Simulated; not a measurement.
# Be2ZnO3: a trial structure relaxed, part 2 of 2

The task: take a trial cell of Be2ZnO3 to zero force and stress.

DFT PBE, scalar-relativistic, plane waves, PAW. The steps go on from the part before.

**4. Full relaxation**

The end of the coarse run is made exact in the group found at a tolerance of 0.06 Å and reduced to its primitive cell.

The input, input.yaml:

```yaml
crystal:
  lattice:
    - [-1.4222505732, 1.4222505732, 6.3286691948]
    - [1.4222505732, -1.4222505732, 6.3286691948]
    - [1.4222505732, 1.4222505732, -6.3286691948]
  atoms:
    - { symbol: Be, position: [0.677889503, 0.677889503, 0.0] }
    - { symbol: Be, position: [0.322110497, 0.322110497, 0.0] }
    - { symbol: Zn, position: [0.0, 0.0, 0.0] }
    - { symbol: O, position: [0.75, 0.25, 0.5] }
    - { symbol: O, position: [0.3931158654, 0.8931158654, 0.5] }
    - { symbol: O, position: [0.1068841346, 0.6068841346, 0.5] }
basis:
  ecutwfc: 420
kpoints:
  mp_grid: { grid: [12, 12, 12] }
hamiltonian:
  xc: pbe
scf:
  occupations: { method: gaussian, width: 0.02 }
output:
  forces: true
  stress: true
  eigenvalues: true
relax:
  adjacent_minimum: "off"
  f_tol: 0.01
  max_steps: 80
  cell: { stress_tol: 0.05 }
```

The run is started by

```console
dft run input.yaml --threads 1 --pin off --max-ram 2560MiB --backend cpu --events-out ev --progress --plain --runs-dir out
```

What it wrote:

```text
Warning: RAYON_NUM_THREADS=1 ignored (pool sized by the plan → 1); use --threads N
basis.fft_grid_basis auto: the FFT boxes are laid along the combinations [[1, 0, 1], [0, 1, 1], [0, 0, 1]] of the cell's own vectors, 2.845, 2.845 and 6.641 Å long. The dense box has 20×20×45 points. Along the cell's own vectors, as sized, it would have 45×45×45, 5.06 times as many. Of the 8 symmetry operations that the crystal satisfies within crystal.symmetry.tolerance (time reversal apart; of a slab, those that keep its plane) the dense box along the cell's own vectors carries 8, and the one as laid loses 6 of those. basis.fft_grid_basis: typed keeps the cell's own vectors: state it where this run's energies or levels are differenced outside the engine with another run's, or held beside a run that keeps those vectors.
Engine: dft, x86_64-unknown-linux-gnu
Pseudopotentials: kind: paw
Pseudopotential: Be, paw, valence charge 2, recommended cutoff 420 eV (normal), Be.paw
Pseudopotential: Zn, paw, valence charge 12, recommended cutoff 420 eV (normal), Zn.paw
Pseudopotential: O, paw, valence charge 6, recommended cutoff 420 eV (normal), O.paw
Functional definition: PBE
  parameter kappa = 0.804
  parameter beta = 0.06672455060314922
  exchange = pbe_x(kappa = kappa, mu = beta*pi^2/3)
  correlation = pbe_c(beta = beta)
Crystal: 6 atoms, lattice volume = 51.206 Å³
Basis set: ecut = 420 eV, 985 PW (Γ), FFT grids on a1+a3, a2+a3, a3, exchange–correlation on 40×40×90 points (8 copies of the dense FFT grid, shifted against one another)
Bands: 23, of which v1, the nominal top of the filled ones, is band 17 counted from 1 (16 counted from 0)
Symmetry: 8 space group operations
Space group: I-4m2 (ITA 119), of the structure as read, at distance tolerance 3.7e-5 Å
k-points: 163 of 1728 (time reversal used)
Non-local potential: Be, projectors of the file, l = 0: 2, l = 1: 2, l = 2: 1
Non-local potential: Zn, projectors of the file, l = 0: 2, l = 1: 2, l = 2: 3, l = 3: 1
Non-local potential: O, projectors of the file, l = 0: 2, l = 1: 2, l = 2: 1
PAW form: soft (Blöchl's): semilocal exchange-correlation on the pseudo side does not see the compensation charge
PAW one-centre angular grid: Be, 110 points (default); XC on 64 Gauss nodes
PAW one-centre angular grid: Zn, 590 points (default); XC on 64 Gauss nodes
PAW one-centre angular grid: O, 110 points (default); XC on 64 Gauss nodes
Initial density: superposition of atomic densities (neutral atoms: chi_scale 0, normalization atom), corrected by the library's trained network
Initial wavefunctions: pseudopotential atomic-orbital guess
Functional: x = pbe(κ = 0.804, μ = 0.2195149727645171), c = pbe(β = 0.06672455060314922)
SCF iter   1: F=—  HF=-5212.697193 eV  |F-HF|=—  |Δ(HF+E_count)|=         —  Δρ=1.46e-3  dr2=9.07e-4  ethr=1.77e-3  ⟨swp⟩=6.2  Hψ=19584  notcnv=0  defer=1
preconditioner: auto → none  [insulator: Δε(μ)=3.081 eV  Ē_g=15.664 eV  σ=0.020 eV  W_gap=1.00  n_scr=12 (ndim 8)  ℏωp=30.3 eV  f_vac=0.000  D(μ)=0.00/eV (n_scr^D=0)  ε∞_Penn≈4.7]
SCF iter   2: F=—  HF=-5212.697678 eV  |F-HF|=—  |Δ(HF+E_count)|=   4.86e-4  Δρ=6.53e-4  dr2=1.21e-4  ethr=2.67e-6  ⟨swp⟩=2.1  Hψ=7907  notcnv=0  defer=137
SCF iter   3: F=—  HF=-5212.697751 eV  |F-HF|=—  |Δ(HF+E_count)|=   7.29e-5  Δρ=2.17e-4  dr2=1.72e-5  ethr=3.56e-7  ⟨swp⟩=2.2  Hψ=5761  notcnv=0  defer=137
SCF iter   4: F=—  HF=-5212.697732 eV  |F-HF|=—  |Δ(HF+E_count)|=   1.93e-5  Δρ=6.04e-5  dr2=1.18e-6  ethr=5.07e-8  ⟨swp⟩=2.0  Hψ=5835  notcnv=0  defer=137
iter 5 did not close the SCF: its close was put off for the readings that it lacked (scf_convergence_deferred on its scf_iter line)
SCF iter   5: F=-5212.697732 eV  HF=-5212.697732 eV  |F-HF|=3.75e-9  |Δ(HF+E_count)|=   8.70e-9  Δρ=1.77e-5  dr2=7.66e-8  ethr=3.47e-9  ⟨swp⟩=2.0  Hψ=5790  notcnv=0  defer=137
SCF iter   6: F=-5212.697732 eV  HF=-5212.697732 eV  |F-HF|=3.43e-9  |Δ(HF+E_count)|=   3.87e-8  Δρ=6.35e-6  dr2=1.02e-8  ethr=2.25e-10  ⟨swp⟩=5.2  Hψ=15647  notcnv=0
SCF 1 converged in 6 iterations: F = -5212.697732 eV  dr2 = 1.02e-8
relax step   1: F+E_penalty+E_count = -5212.69773214 eV  Δ(F+E_penalty+E_count) = +0.000e0 eV  max|allowed force component| = 1.808e-3 eV/Å  Δτ_max = 0.0000 Å  P = -0.008 GPa  Ω = 51.206 Å³  (6 SCF iters, dr2 threshold 1.00e-7 eV, accepted)
Initial density: handed on by an earlier stage of this run
Initial wavefunctions: pseudopotential atomic-orbital guess (no wavefunctions were taken with the density)
iter 1 solved again at ethr=6.84e-8 eV; its pass at ethr=3.10e-3 eV (dr2=2.33e-5 eV) is discarded
SCF iter   1: F=—  HF=-5212.697757 eV  |F-HF|=—  |Δ(HF+E_count)|=         —  Δρ=6.32e-6  dr2=9.65e-9  ethr=6.84e-8  ⟨swp⟩=3.0  Hψ=29944  notcnv=0
preconditioner: auto → none  [insulator: Δε(μ)=3.083 eV  Ē_g=15.660 eV  σ=0.020 eV  W_gap=1.00  n_scr=12 (ndim 8)  ℏωp=30.3 eV  f_vac=0.000  D(μ)=0.00/eV (n_scr^D=0)  ε∞_Penn≈4.7]
SCF iter   2: F=—  HF=-5212.697732 eV  |F-HF|=—  |Δ(HF+E_count)|=   2.50e-5  Δρ=4.00e-6  dr2=4.42e-9  ethr=2.84e-11  ⟨swp⟩=3.0  Hψ=7713  notcnv=0
SCF iter   3: F=—  HF=-5212.697732 eV  |F-HF|=—  |Δ(HF+E_count)|=   1.89e-9  Δρ=1.94e-6  dr2=7.80e-10  ethr=1.30e-11  ⟨swp⟩=2.0  Hψ=5827  notcnv=0
SCF iter   4: F=—  HF=-5212.697732 eV  |F-HF|=—  |Δ(HF+E_count)|=   1.22e-9  Δρ=5.86e-7  dr2=1.22e-10  ethr=2.29e-12  ⟨swp⟩=2.0  Hψ=6344  notcnv=0
iter 5 did not close the SCF: its close was put off for the readings that it lacked (scf_convergence_deferred on its scf_iter line)
SCF iter   5: F=-5212.697732 eV  HF=-5212.697732 eV  |F-HF|=6.37e-12  |Δ(HF+E_count)|=  1.27e-11  Δρ=1.70e-7  dr2=1.17e-11  ethr=1.00e-12  ⟨swp⟩=2.0  Hψ=6031  notcnv=0
SCF iter   6: F=-5212.697732 eV  HF=-5212.697732 eV  |F-HF|=1.82e-12  |Δ(HF+E_count)|=  9.09e-13  Δρ=6.16e-8  dr2=1.08e-12  ethr=1.00e-12  ⟨swp⟩=2.2  Hψ=10959  notcnv=0
SCF 2 converged in 6 iterations: F = -5212.697732 eV  dr2 = 1.08e-12
relax step   2: F+E_penalty+E_count = -5212.69773215 eV  Δ(F+E_penalty+E_count) = -4.981e-9 eV  max|allowed force component| = 1.810e-3 eV/Å  Δτ_max = 0.0000 Å  P = -0.009 GPa  Ω = 51.206 Å³  stress off target by 1.09e-2 GPa  SCF on the basis re-selected at this cell (its energy is not comparable with the rows above)  (6 SCF iters)
basis re-selected at this cell: Δ(F+E_penalty+E_count) = -4.981e-9 eV, ΔP = -0.000 GPa vs the last step (what re-selecting the basis moved, of the pressure what is left beyond the Pulay correction that the steps carried, after the strain that the cell walked since its last selection, with what the two solves' SCF thresholds leave and, on support functions, any second-order correction that the steps lacked; it is no measure of the basis error at this ecutwfc). This SCF's stress stands 1.09e-2 GPa from its target on what of the cell is left free (relax.cell.stress_tol is 5.00e-2 GPa) and its largest allowed force component is 1.81e-3 eV/Å (relax.f_tol is 1.00e-2 eV/Å): within both
SCF converged after 6 iterations
Free energy (F): -5212.697732 eV
Harris-Foulkes:  -5212.697732 eV  (|F-HF|=1.82e-12)
Internal energy: -5212.697732 eV  (E = F + TS)
E sigma→0 (E₀):  -5212.697732 eV
Fermi energy:    8.425605 eV
--- Per-component energies (eV) ---
  E_band       = 28.772393
  E_kinetic    = 702.111802
  E_local      = -2850.337923  (includes V_loc(G=0)·N_el)
  E_nonlocal   = 771.539040
  E_hartree    = 1147.584803
  E_xc         = -398.388828
  E_vxc        = -376.663804  (∫ρ·V_xc dr)
  E_paw        = -2425.384991  (= ΣΔE_a)
  E_vpaw       = -513.053408  (= ΣTr[D̂ρ^β])
  E_aug_tail   = 0.007045  (compensation charges beyond the density's cutoff)
  E_ewald      = -2159.828679
  E_smearing   = -0.000000  (= −TS)
  E_closure    = -0.000000  (closes the sum)
  Σ components = -5212.697732   (vs F -5212.697732, Δ=0.00e0)
--- Forces (eV/Å), atoms counted from 1 ---
  atom   1  Be    -0.00000000     0.00000000    -0.00181047
  atom   2  Be     0.00000000     0.00000000     0.00181047
  atom   3  Zn    -0.00000000     0.00000000     0.00000000
  atom   4  O      0.00000000     0.00000000     0.00000000
  atom   5  O     -0.00000000     0.00000000     0.00002994
  atom   6  O      0.00000000     0.00000000    -0.00002994
  max |Σ_I F_I| component: 2.58e-17 eV/Å
--- Stress (GPa, compression-positive) ---
       -0.010925       0.000000       0.000000
        0.000000      -0.010925       0.000000
        0.000000       0.000000      -0.003730
  P = ⅓ Tr σ = -0.0085 GPa (-0.085 kbar)
--- Band table (eV; the first three rows and the last of 163) ---
  k-point 0: bands = ["-11.7694", "-10.7741", "-10.1725", "0.9363", "1.0034", "1.6787", "1.6787", "2.4508", "2.9223", "3.6365", "4.0925", "4.0925", "4.9024", "4.9024", "6.0215", "6.8838", "6.8838", "9.9673", "13.7835", "14.0278", "17.8861", "20.2630", "20.9654"]
  k-point 1: bands = ["-11.6683", "-10.7221", "-10.1480", "0.9823", "1.0343", "1.6182", "1.6635", "2.3914", "2.7335", "3.4978", "4.0058", "4.1782", "4.7038", "4.8241", "6.0183", "6.4813", "6.7886", "10.4384", "14.2670", "14.4025", "17.9380", "20.0558", "20.2896"]
  k-point 2: bands = ["-11.3828", "-10.5807", "-10.0903", "1.1033", "1.1259", "1.4734", "1.6483", "2.2315", "2.4411", "3.0362", "3.6991", "4.1388", "4.5702", "4.6695", "5.7181", "5.9654", "6.4947", "11.2717", "15.3197", "15.5006", "17.9705", "19.0259", "19.4375"]
  k-point 162: bands = ["-11.5696", "-11.1937", "-9.9411", "0.8338", "1.1091", "1.7118", "1.7118", "2.4507", "2.7347", "3.7762", "3.7762", "4.5308", "4.8821", "5.4163", "5.4163", "6.6369", "6.6369", "10.9049", "13.1026", "14.0621", "17.9298", "20.2460", "21.2001"]
--- Relaxed structure (1 steps of the walk, 1 accepted, 1 SCFs on fresh bases) ---
  F+E_penalty+E_count = -5212.69773215 eV   max|allowed force component| = 1.810e-3 eV/Å   (the final SCF, on the basis selected at the relaxed cell)
  cell:  # Å, volume = 51.2064 Å³
    - [-1.4222505732, 1.4222505732, 6.3286691948]
    - [1.4222505732, -1.4222505732, 6.3286691948]
    - [1.4222505732, 1.4222505732, -6.3286691948]
  atoms:
    - { symbol: Be, position: [0.6778895029999998, 0.6778895029999998, 0.0] }
    - { symbol: Be, position: [0.3221104969999999, 0.3221104969999999, 0.0] }
    - { symbol: Zn, position: [0.0, 0.0, 0.0] }
    - { symbol: O, position: [0.75, 0.24999999999999992, 0.49999999999999994] }
    - { symbol: O, position: [0.3931158653999998, 0.8931158653999998, 0.5] }
    - { symbol: O, position: [0.10688413459999999, 0.6068841346, 0.5] }
```

It took 99 s on 1 thread of Intel Xeon at 2.50GHz (Skylake/Cascade Lake), shared host; peak memory 0.52 GiB.

Step by step:

| step | energy from step 1 (eV/cell) | largest force component (eV/Å) | pressure (GPa) | volume (Å³) |
| --- | --- | --- | --- | --- |
| 1 | 0.0000 | 0.0018 | -0.01 | 51.21 |
| 2 | 0.0000 | 0.0018 | -0.01 | 51.21 |

Step 1 is the start. Step 2 repeats the geometry before it on a plane-wave basis chosen anew for that cell, so its energy need not be comparable with the rows above.

Lengths and angles in the start's conventional setting:

|  | before | after | change |
| --- | --- | --- | --- |
| a (Å) | 2.845 | 2.845 | 0.0 % |
| b (Å) | 2.845 | 2.845 | 0.0 % |
| c (Å) | 12.657 | 12.657 | 0.0 % |
| volume (Å³/atom) | 8.53 | 8.53 | 0.0 % |
| shortest distance (Å) | 1.682 | 1.682 | 0.0 % |
| space group (0.01 Å) | I-4m2 | I-4m2 | same |

The run keeps the 8 symmetry operations of the start, so it could not have lowered the symmetry.

**5. Changed: xc_grid 1**

Edit input.yaml of step 4 so:

```diff
@@ -14,2 +14,3 @@
   ecutwfc: 420
+  xc_grid: 1
 kpoints:
@@ -22,8 +23,3 @@
   forces: true
+  eigenvalues: true
   stress: true
-  eigenvalues: true
-relax:
-  adjacent_minimum: "off"
-  f_tol: 0.01
-  max_steps: 80
-  cell: { stress_tol: 0.05 }
```

The run is started by

```console
dft run input.yaml --threads 1 --pin off --max-ram 2560MiB --backend cpu --events-out ev --progress --plain --runs-dir out
```

What it wrote:

```text
Warning: RAYON_NUM_THREADS=1 ignored (pool sized by the plan → 1); use --threads N
basis.fft_grid_basis auto: the FFT boxes are laid along the combinations [[1, 0, 1], [0, 1, 1], [0, 0, 1]] of the cell's own vectors, 2.845, 2.845 and 6.641 Å long. The dense box has 20×20×45 points. Along the cell's own vectors, as sized, it would have 45×45×45, 5.06 times as many. Of the 8 symmetry operations that the crystal satisfies within crystal.symmetry.tolerance (time reversal apart; of a slab, those that keep its plane) the dense box along the cell's own vectors carries 8, and the one as laid loses 6 of those. basis.fft_grid_basis: typed keeps the cell's own vectors: state it where this run's energies or levels are differenced outside the engine with another run's, or held beside a run that keeps those vectors.
[... 10 set-up lines as earlier in the session ...]
Crystal: 6 atoms, lattice volume = 51.206 Å³
Basis set: ecut = 420 eV, 985 PW (Γ), FFT grids on a1+a3, a2+a3, a3
Bands: 23, of which v1, the nominal top of the filled ones, is band 17 counted from 1 (16 counted from 0)
[... 2 set-up lines as earlier in the session ...]
k-points: 163 of 1728 (time reversal used)
[... 10 set-up lines as earlier in the session ...]
SCF iter   1: F=—  HF=-5212.697139 eV  |F-HF|=—  |Δ(HF+E_count)|=         —  Δρ=1.46e-3  dr2=9.07e-4  ethr=1.77e-3  ⟨swp⟩=6.2  Hψ=19584  notcnv=0  defer=1
preconditioner: auto → none  [insulator: Δε(μ)=3.081 eV  Ē_g=15.664 eV  σ=0.020 eV  W_gap=1.00  n_scr=12 (ndim 8)  ℏωp=30.3 eV  f_vac=0.000  D(μ)=0.00/eV (n_scr^D=0)  ε∞_Penn≈4.7]
SCF iter   2: F=—  HF=-5212.697625 eV  |F-HF|=—  |Δ(HF+E_count)|=   4.87e-4  Δρ=6.53e-4  dr2=1.21e-4  ethr=2.67e-6  ⟨swp⟩=2.1  Hψ=7907  notcnv=0  defer=137
SCF iter   3: F=—  HF=-5212.697699 eV  |F-HF|=—  |Δ(HF+E_count)|=   7.31e-5  Δρ=2.17e-4  dr2=1.72e-5  ethr=3.56e-7  ⟨swp⟩=2.2  Hψ=5763  notcnv=0  defer=3
automatic band count: iteration 3 solves 22 bands in place of 23: the levels show a gap, and the empty bands left out lie too high to hold charge; the band table lists the bands solved (type scf.n_extra_bands for more)
SCF iter   4: F=—  HF=-5212.697704 eV  |F-HF|=—  |Δ(HF+E_count)|=   5.07e-6  Δρ=5.98e-5  dr2=1.17e-6  ethr=5.07e-8  ⟨swp⟩=2.0  Hψ=5835  notcnv=0  defer=3
iter 5 did not close the SCF: its close was put off for the readings that it lacked (scf_convergence_deferred on its scf_iter line)
SCF iter   5: F=-5212.697704 eV  HF=-5212.697704 eV  |F-HF|=2.65e-9  |Δ(HF+E_count)|=   6.85e-9  Δρ=1.71e-5  dr2=7.21e-8  ethr=3.44e-9  ⟨swp⟩=2.0  Hψ=5790  notcnv=0  defer=3
SCF iter   6: F=-5212.697704 eV  HF=-5212.697704 eV  |F-HF|=3.80e-9  |Δ(HF+E_count)|=   3.66e-8  Δρ=6.11e-6  dr2=9.38e-9  ethr=2.12e-10  ⟨swp⟩=3.5  Hψ=13703  notcnv=0
SCF 1 converged in 6 iterations: F = -5212.697704 eV  dr2 = 9.38e-9
SCF converged after 6 iterations
Free energy (F): -5212.697704 eV
Harris-Foulkes:  -5212.697704 eV  (|F-HF|=3.80e-9)
Internal energy: -5212.697704 eV  (E = F + TS)
E sigma→0 (E₀):  -5212.697704 eV
Fermi energy:    8.425584 eV
--- Per-component energies (eV) ---
  E_band       = 28.772335
  E_kinetic    = 702.111991
  E_local      = -2850.335921  (includes V_loc(G=0)·N_el)
  E_nonlocal   = 771.538444
  E_hartree    = 1147.583193
  E_xc         = -398.388904
  E_vxc        = -376.664351  (∫ρ·V_xc dr)
  E_paw        = -2425.384871  (= ΣΔE_a)
  E_vpaw       = -513.052588  (= ΣTr[D̂ρ^β])
  E_aug_tail   = 0.007045  (compensation charges beyond the density's cutoff)
  E_ewald      = -2159.828679
  E_smearing   = -0.000000  (= −TS)
  E_closure    = -0.000000  (closes the sum)
  Σ components = -5212.697704   (vs F -5212.697704, Δ=0.00e0)
--- Forces (eV/Å), atoms counted from 1 ---
  atom   1  Be     0.00000000     0.00000000    -0.00169151
  atom   2  Be     0.00000000     0.00000000     0.00169151
  atom   3  Zn    -0.00000000     0.00000000    -0.00000000
  atom   4  O      0.00000000     0.00000000     0.00000000
  atom   5  O     -0.00000000     0.00000000    -0.00013008
  atom   6  O      0.00000000    -0.00000000     0.00013008
  max |Σ_I F_I| component: 5.40e-17 eV/Å
--- Stress (GPa, compression-positive) ---
       -0.011192       0.000000       0.000000
        0.000000      -0.011192       0.000000
        0.000000       0.000000      -0.000711
  P = ⅓ Tr σ = -0.0077 GPa (-0.077 kbar)
--- Band table (eV; the first three rows and the last of 163) ---
  k-point 0: bands = ["-11.7694", "-10.7741", "-10.1725", "0.9363", "1.0034", "1.6787", "1.6787", "2.4508", "2.9223", "3.6365", "4.0925", "4.0925", "4.9024", "4.9024", "6.0215", "6.8838", "6.8838", "9.9673", "13.7835", "14.0278", "17.8862", "20.2630"]
  k-point 1: bands = ["-11.6683", "-10.7221", "-10.1481", "0.9823", "1.0343", "1.6183", "1.6635", "2.3914", "2.7336", "3.4978", "4.0058", "4.1782", "4.7038", "4.8241", "6.0183", "6.4813", "6.7886", "10.4384", "14.2670", "14.4026", "17.9381", "20.0557"]
  k-point 2: bands = ["-11.3828", "-10.5807", "-10.0903", "1.1033", "1.1259", "1.4735", "1.6483", "2.2316", "2.4411", "3.0362", "3.6991", "4.1388", "4.5701", "4.6695", "5.7181", "5.9654", "6.4947", "11.2716", "15.3197", "15.5007", "17.9706", "19.0259"]
  k-point 162: bands = ["-11.5696", "-11.1937", "-9.9412", "0.8338", "1.1091", "1.7118", "1.7118", "2.4508", "2.7347", "3.7761", "3.7761", "4.5308", "4.8821", "5.4163", "5.4163", "6.6369", "6.6369", "10.9049", "13.1026", "14.0621", "17.9299", "20.2460"]
```

Run time: 33 s. Hardware: 1 thread of Intel Xeon at 2.50GHz (Skylake/Cascade Lake), shared host; peak memory 0.48 GiB.

| run | ending | energy change | pressure (GPa) | gap (eV) | force (eV/Å) | cycles | time |
| --- | --- | --- | --- | --- | --- | --- | --- |
| step 4 | converged | 0 | 0.0 | 3.08 | 0.00 | - | 99 s |
| variant | converged | 0.0 meV/atom | 0.0 | 3.08 | 0.00 | 6 | 33 s |

Changing the numerical grids hardly moves the energy: 0.0 meV/atom.

**6. Summary of results**

This closing draws on all 2 parts. Changes of volume or cell count from the first structure of part 1.

| quantity | value |
| --- | --- |
| symmetry at the end (tolerance 0.02 Å) | space group I-4m2 (No. 119) |
| conventional cell | a = 2.845 Å, b = 2.845 Å, c = 12.657 Å, α = 90.00°, β = 90.00°, γ = 90.00° |
| volume | 8.53 Å³/atom |
| energy over the elements (uncorrected; H, N, O, F and Cl as molecules) | -2.21 eV/atom |
| gap on the mesh | 3.08 eV |

**Reading.** The space group I-4m2 (No. 119) is kept, and the volume per atom shrinks by 9.1 % from the first guess. A negative formation energy is needed for stability but isn't enough; other structures and compounds were not set against it here. No finished test with a distortion of lower symmetry is shown, so the end may be a saddle point.
